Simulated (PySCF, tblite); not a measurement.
**C₄H₇GeNO: geometry, infrared bands and NMR shifts**

Aim: predict the infrared bands and NMR shifts of C₄H₇GeNO (`C#C[CH2][Ge@H]([NH2])[CH]=O`).

Computed with tblite 0.8.0 and PySCF 2.14.0, with density-fitted response routines of our own, on a single molecule in the gas phase. Atoms are numbered from 0 throughout.

### Step 1. The starting structure

14 atoms, charge 0, multiplicity 1; geometry from: force field or distance geometry start.

Bonds of the start (Å): C0–C1 1.23, C1–C2 1.46, C2–Ge3 1.97, Ge3–N4 1.83, Ge3–C5 1.93, C5–O6 1.23, C0–H7 1.05, C2–H8 1.11, C2–H9 1.11, Ge3–H10 1.55, N4–H11 1.03, N4–H12 1.03, C5–H13 1.08.

### Step 2. Relaxing the molecule with GFN2-xTB

What the job is given:

```
{"job": {"kind": "relax", "xc": "GFN2-xTB", "basis": "xTB"}, "charge": 0, "multiplicity": 1}
C      3.103500    -0.405000     0.440600
C      1.909800    -0.384500     0.715300
C      0.496100    -0.355200     1.058400
Ge    -0.612000     0.010000    -0.531900
N     -0.732300     1.800000    -0.911000
C     -2.325700    -0.861700    -0.415100
O     -2.310800    -2.047800    -0.074000
H      4.125600    -0.410000     0.182200
H      0.196400    -1.311600     1.536400
H      0.362000     0.426100     1.833400
H      0.120100    -0.671100    -1.722400
H      0.149100     2.186100    -1.277700
H     -1.227300     2.381500    -0.221400
H     -3.255200    -0.357200    -0.635100
```

Run with:

```bash
$ OMP_NUM_THREADS=1 python probes_run.py task.json out
```

The driver reads the jobs from task.json and runs them one after another.

What it wrote:

```text
step      E/eV     max force
  0    -568.96480    2.716
  1    -568.90763    6.979
  2    -569.12637    1.780
  3    -569.13420    2.297
  4    -569.18113    0.471
  5    -569.19571    0.407
  6    -569.20931    0.521
  7    -569.21901    0.308
  8    -569.22374    0.167
  9    -569.22775    0.202
 10    -569.23118    0.228
 11    -569.23418    0.154
 12    -569.23630    0.147
 13    -569.23798    0.136
 14    -569.23985    0.190
 15    -569.24215    0.179
 16    -569.24454    0.152
 17    -569.24682    0.150
 18    -569.24900    0.131
 19    -569.25092    0.126
 20    -569.25255    0.103
 21    -569.25404    0.114
 22    -569.25556    0.109
 23    -569.25722    0.123
 24    -569.25889    0.096
 25    -569.26035    0.101
 26    -569.26167    0.107
 27    -569.26302    0.104
 28    -569.26456    0.121
 29    -569.26629    0.127
 30    -569.26795    0.140
 31    -569.26937    0.119
 32    -569.27056    0.120
 33    -569.27142    0.076
 34    -569.27197    0.067
 35    -569.27243    0.085
 36    -569.27286    0.093
 37    -569.27319    0.053
 38    -569.27340    0.047
 39    -569.27356    0.070
 40    -569.27378    0.072
 41    -569.27432    0.088
 42    -569.27503    0.084
 43    -569.27579    0.070
 44    -569.27642    0.062
 45    -569.27695    0.069
 46    -569.27744    0.084
 47    -569.27801    0.088
 48    -569.27865    0.080
 49    -569.27929    0.082
 50    -569.27988    0.067
 51    -569.28037    0.052
 52    -569.28073    0.043
 53    -569.28101    0.048
 54    -569.28125    0.044
 55    -569.28144    0.080
 56    -569.28171    0.052
 57    -569.28214    0.086
 58    -569.28257    0.120
 59    -569.28323    0.131
 60    -569.28390    0.113
 61    -569.28450    0.077
 62    -569.28488    0.051
 63    -569.28514    0.043
 64    -569.28548    0.049
 65    -569.28603    0.128
 66    -569.28430    0.559
 67    -569.28707    0.093
 68    -569.28776    0.079
 69    -569.28194    1.040
 70    -569.28923    0.142
 71    -569.28974    0.089
 72    -569.28938    0.429
 73    -569.29054    0.052
 74    -569.29083    0.053
 75    -569.29125    0.258
 76    -569.29169    0.098
 77    -569.29211    0.033
 78    -569.29257    0.064
 79    -569.29277    0.038
 80    -569.29291    0.024
 81    -569.29308    0.024
 82    -569.29320    0.034
 83    -569.29330    0.046
 84    -569.29346    0.056
 85    -569.29372    0.061
 86    -569.29414    0.063
 87    -569.29461    0.070
 88    -569.29509    0.041
 89    -569.29547    0.037
 90    -569.29569    0.110
 91    -569.29584    0.057
 92    -569.29612    0.036
 93    -569.29653    0.054
 94    -569.29687    0.043
 95    -569.29704    0.034
 96    -569.29717    0.054
 97    -569.29730    0.030
 98    -569.29739    0.023
 99    -569.29745    0.023
100    -569.29752    0.032
101    -569.29759    0.029
102    -569.29766    0.027
103    -569.29774    0.020
104    -569.29782    0.059
105    -569.29788    0.092
106    -569.29800    0.039
107    -569.29826    0.059
108    -569.29845    0.069
109    -569.29871    0.054
110    -569.29892    0.037
111    -569.29914    0.053
112    -569.29934    0.059
113    -569.29943    0.043
114    -569.29949    0.030
115    -569.29952    0.016
116    -569.29956    0.015
117    -569.29960    0.020
118    -569.29965    0.022
119    -569.29971    0.019
120    -569.29977    0.018
121    -569.29982    0.020
122    -569.29989    0.025
123    -569.29999    0.030
124    -569.30012    0.033
125    -569.30026    0.033
126    -569.30042    0.031
127    -569.30063    0.044
128    -569.30091    0.053
129    -569.30123    0.054
130    -569.30152    0.046
131    -569.30173    0.055
132    -569.30190    0.058
133    -569.30210    0.043
134    -569.30233    0.034
135    -569.30264    0.052
136    -569.30278    0.032
137    -569.30295    0.056
138    -569.30313    0.047
139    -569.30343    0.042
140    -569.30367    0.045
141    -569.30377    0.034
142    -569.30383    0.020
143    -569.30388    0.036
144    -569.30392    0.036
145    -569.30398    0.039
146    -569.30402    0.014
147    -569.30405    0.014
148    -569.30406    0.017
149    -569.30408    0.016
150    -569.30409    0.015
151    -569.30410    0.013
152    -569.30411    0.014
153    -569.30413    0.021
154    -569.30415    0.026
155    -569.30418    0.023
156    -569.30421    0.017
157    -569.30425    0.017
158    -569.30431    0.027
159    -569.30437    0.030
160    -569.30443    0.022
161    -569.30446    0.026
162    -569.30447    0.017
163    -569.30448    0.019
164    -569.30450    0.016
165    -569.30451    0.009
```

Relaxation path: (not every step is listed) (the energy doesn't fall at every step)

```tsv
step	energy from step 0 (eV)	largest force (eV/Å)
0	0.0000	2.7161
1	0.0572	6.9793
2	-0.1616	1.7803
3	-0.1694	2.2965
4	-0.2163	0.4707
5	-0.2309	0.4071
6	-0.2445	0.5215
7	-0.2542	0.3083
8	-0.2589	0.1672
23	-0.2924	0.1233
38	-0.3086	0.0472
53	-0.3162	0.0479
68	-0.3230	0.0791
83	-0.3285	0.0460
98	-0.3326	0.0229
113	-0.3346	0.0434
128	-0.3361	0.0526
143	-0.3391	0.0359
158	-0.3395	0.0274
160	-0.3396	0.0218
161	-0.3397	0.0256
162	-0.3397	0.0173
163	-0.3397	0.0190
164	-0.3397	0.0157
165	-0.3397	0.0087
```

Distances of close pairs at the start and the end, largest changes first:

```tsv
bond	before (Å)	after (Å)	change (Å)
Ge3–C5	1.926	2.014	+0.088
C2–Ge3	1.972	2.021	+0.048
Ge3–H10	1.555	1.517	-0.038
C5–O6	1.234	1.198	-0.036
C5–H13	1.080	1.109	+0.029
C0–C1	1.225	1.198	-0.027
C2–H8	1.110	1.091	-0.020
N4–H11	1.030	1.011	-0.019
```

The end geometry stands in the next job.

### Step 3. Infrared spectrum with GFN2-xTB

What the job is given:

```
{"job": {"kind": "ir", "xc": "GFN2-xTB", "basis": "xTB"}, "charge": 0, "multiplicity": 1}
C      3.064897     0.133291     0.598453
C      1.958523    -0.294166     0.768077
C      0.611429    -0.772197     0.932166
Ge    -0.567824    -0.203843    -0.607118
N     -0.567274     1.577368    -1.002907
C     -2.507122    -0.604769    -0.240081
O     -2.905066    -1.259925     0.680797
H      4.046600     0.482519     0.478577
H      0.609576    -1.860519     1.001057
H      0.184983    -0.374367     1.856916
H     -0.108408    -0.825682    -1.912015
H      0.309992     1.947557    -1.341409
H     -0.907055     2.200984    -0.282842
H     -3.223929    -0.146724    -0.951837
```

What it wrote:

```text
mode    cm-1     km/mol
  1      25.1      3.05
  2      50.5      4.77
  3      60.0      5.05
  4     114.4      1.89
  5     146.3      0.08
  6     170.0      4.79
  7     200.3     42.94
  8     286.2      0.46
  9     316.7      2.22
 10     353.5     12.98
 11     479.6     64.16
 12     536.7     30.80
 13     552.2    217.68
 14     577.2     43.13
 15     604.0     69.73
 16     640.1     54.88
 17     654.6      3.34
 18     675.9    120.38
 19     752.0     64.69
 20     768.7     49.18
 21     810.2    103.65
 22     999.3     26.37
 23    1087.6      4.31
 24    1153.6     42.48
 25    1319.3     97.10
 26    1403.3      3.36
 27    1497.4     28.18
 28    1751.0    293.95
 29    1884.7    400.81
 30    2278.9     36.71
 31    2697.7    168.72
 32    2931.9     22.60
 33    2966.0     13.52
 34    3396.7      7.06
 35    3415.5      1.80
 36    3442.2      0.78
```

The strongest bands and the atoms that carry them (share of the mass-weighted mode):

```tsv
cm⁻¹	km/mol	atoms
552	217.7	N4 39 %, H12 17 %, H11 13 %
604	69.7	H10 39 %, H12 12 %
676	120.4	H11 36 %, N4 28 %, H12 12 %
810	103.7	H12 36 %, H11 27 %, H10 20 %, N4 12 %
1319	97.1	H13 84 %, C5 11 %
1751	293.9	C5 56 %, O6 43 %
1885	400.8	H10 98 %
2698	168.7	H13 94 %
```

### Step 4. Nuclear shieldings: PBE0/pcSseg-1

Settings changed since step 3:

```diff
@@ -1,2 +1,2 @@
-{"job": {"kind": "ir", "xc": "GFN2-xTB", "basis": "xTB"}, "charge": 0, "multiplicity": 1}
+{"job": {"kind": "nmr", "xc": "PBE0", "basis": "pcSseg-1"}, "charge": 0, "multiplicity": 1}
 C      3.064897     0.133291     0.598453
```

Method: GIAO PBE0/pcSseg-1 NMR shielding, non-relativistic, gas phase.

What it wrote:

```text
coarse grid: 55744 points
cycle   1  E = -2362.4886474087  dE =  1.867e-01  |g| = 1.204e+00  |ddm| = 3.752e+00
cycle   2  E = -2362.0013641684  dE =  4.873e-01  |g| = 1.959e+00  |ddm| = 2.463e+00
cycle   3  E = -2362.6574060416  dE = -6.560e-01  |g| = 3.994e-01  |ddm| = 1.987e+00
cycle   4  E = -2362.6852499980  dE = -2.784e-02  |g| = 1.057e-01  |ddm| = 3.354e-01
cycle   5  E = -2362.6867533037  dE = -1.503e-03  |g| = 3.121e-02  |ddm| = 9.145e-02
cycle   6  E = -2362.6869586512  dE = -2.053e-04  |g| = 9.117e-03  |ddm| = 3.223e-02
cycle   7  E = -2362.6869750558  dE = -1.640e-05  |g| = 2.371e-03  |ddm| = 9.437e-03
cycle   8  E = -2362.6869759706  dE = -9.147e-07  |g| = 9.861e-04  |ddm| = 2.652e-03
final grid: 117680 points
cycle   9  E = -2362.6870240505  dE =  7.531e-07  |g| = 2.059e-03  |ddm| = 2.951e-03
cycle  10  E = -2362.6870202208  dE =  3.830e-06  |g| = 4.496e-03  |ddm| = 4.527e-03
cycle  11  E = -2362.6870250587  dE = -4.838e-06  |g| = 1.395e-04  |ddm| = 3.089e-03
cycle  12  E = -2362.6870250637  dE = -4.937e-09  |g| = 3.384e-05  |ddm| = 1.500e-04
cycle  13  E = -2362.6870250639  dE = -2.151e-10  |g| = 9.090e-06  |ddm| = 2.949e-05
converged SCF energy = -2362.6870250639

GIAO shielding tensors (ppm)
atom      isotropic    diamagn.    paramagn.     s11        s22        s33       span
  0 C      112.379     257.055    -144.676     37.809     42.322    257.006    219.197
  1 C      102.041     261.241    -159.200      2.546      9.554    294.022    291.476
  2 C      179.608     253.251     -73.644    169.374    181.120    188.329     18.954
  3 Ge    1409.938    2755.763   -1345.825   1252.594   1435.845   1541.376    288.782
  4 N      265.352     320.364     -55.012    239.880    263.145    293.032     53.152
  5 C      -54.832     251.280    -306.112   -162.504    -82.945     80.952    243.457
  6 O     -584.815     399.661    -984.475  -1598.964   -538.896    383.415   1982.379
  7 H       30.400      33.952      -3.552     24.860     25.286     41.054     16.193
  8 H       29.825      28.596       1.229     23.887     28.463     37.125     13.237
  9 H       29.794      29.983      -0.189     24.387     28.661     36.334     11.948
 10 H       26.644      28.991      -2.346     19.906     22.695     37.331     17.424
 11 H       30.770      32.565      -1.795     22.709     27.041     42.559     19.850
 12 H       31.704      32.525      -0.821     24.258     26.281     44.573     20.315
 13 H       19.436      26.478      -7.042     12.754     19.420     26.133     13.378
```

Run time: 28 s. Hardware: 1 thread of Arm Neoverse V1, shared host; peak memory 0.86 GiB.

Shifts follow as δ = σ(reference) − σ, with reference shieldings (ppm) from runs at the same level and on the same kind of geometry: 1H TMS 31.72, 13C TMS 186.9, 15N NH3 267.7, 17O H2O 336.1, 73Ge GeMe4 1331. The references are single molecules in the gas phase, so shifts against H2O, NH3, PH3, H3PO4 or CFCl3 are not on the usual liquid scales and can be off by tens of ppm. Atoms listed in one row are averaged.

```tsv
atoms	environment	σ (ppm)	δ (ppm)
C5	carbonyl carbon	-54.8	241.8
C1	alkyne carbon	102.0	84.9
C0	terminal alkyne carbon	112.4	74.5
C2	propargylic sp3 CH2 bonded to Ge	179.6	7.3
H13	hydrogen on a carbonyl carbon	19.44	12.28
H10	hydrogen on a germanium bonded to 2 C, N	26.64	5.07
H9	hydrogen on a propargylic sp3 CH2 bonded to Ge	29.79	1.92
H8	hydrogen on a propargylic sp3 CH2 bonded to Ge	29.82	1.89
H7	hydrogen on a terminal alkyne carbon	30.40	1.32
H11, H12	hydrogen on a nitrogen bonded to Ge	31.24	0.48
Ge3	germanium bonded to 2 C, N, H	1410	-79
N4	nitrogen bonded to Ge, 2 H	265.4	2.4
O6	carbonyl oxygen	-584.8	920.9
```

The run also stored atomic charges by several schemes (e):

```tsv
atoms	Mulliken	IAO	Hirshfeld	ESP fit
C0	-0.37	-0.27	-0.14	-0.60
C1	0.17	-0.02	-0.05	0.23
C2	-0.44	-0.53	-0.14	-0.54
Ge3	0.76	0.85	0.41	0.67
N4	-0.67	-0.80	-0.33	-1.06
C5	-0.01	0.04	0.06	0.26
O6	-0.32	-0.35	-0.21	-0.39
```

Mayer bond orders: C0–C1 2.53, C1–C2 1.08, C2–Ge3 0.86, Ge3–N4 0.99, Ge3–C5 0.82, C5–O6 1.97.

### Step 5. What came out

| quantity | value |
| --- | --- |
| strongest single infrared mode (GFN2-xTB) | 1885 cm⁻¹, 401 km/mol |
| zero-point energy (GFN2-xTB) | 58.6 kcal/mol |
| 13C shifts against TMS (PBE0/pcSseg-1) | 241.8, 84.9, 74.5, 7.3 ppm |
| 1H shifts against TMS (PBE0/pcSseg-1, means over atoms taken as alike) | 12.28, 5.07, 1.92, 1.89, 1.32, 0.48 ppm |
| 73Ge shifts against GeMe4 (PBE0/pcSseg-1) | -79 ppm |
| 15N shifts against NH3 (PBE0/pcSseg-1) | 2.4 ppm |
| 17O shifts against H2O (PBE0/pcSseg-1) | 920.9 ppm |

In words: The optimisation took 165 steps and gained 0.340 eV; among the close pairs (by a distance rule), Ge3–C5 changed most, from 1.926 to 2.014 Å. All 36 modes are real, so the xTB geometry is a minimum. The strongest single mode, at 1885 cm⁻¹, moves mainly H10. Unscaled tight-binding wavenumbers are off by several per cent, some by more. Its intensities can rank the bands wrongly. At PBE0/pcSseg-1: The widest tensor belongs to O6: span 1982 ppm, with a paramagnetic part of -984 ppm. Spin-orbit coupling is left out, which matters for shieldings and couplings at and beside the heavy atoms.
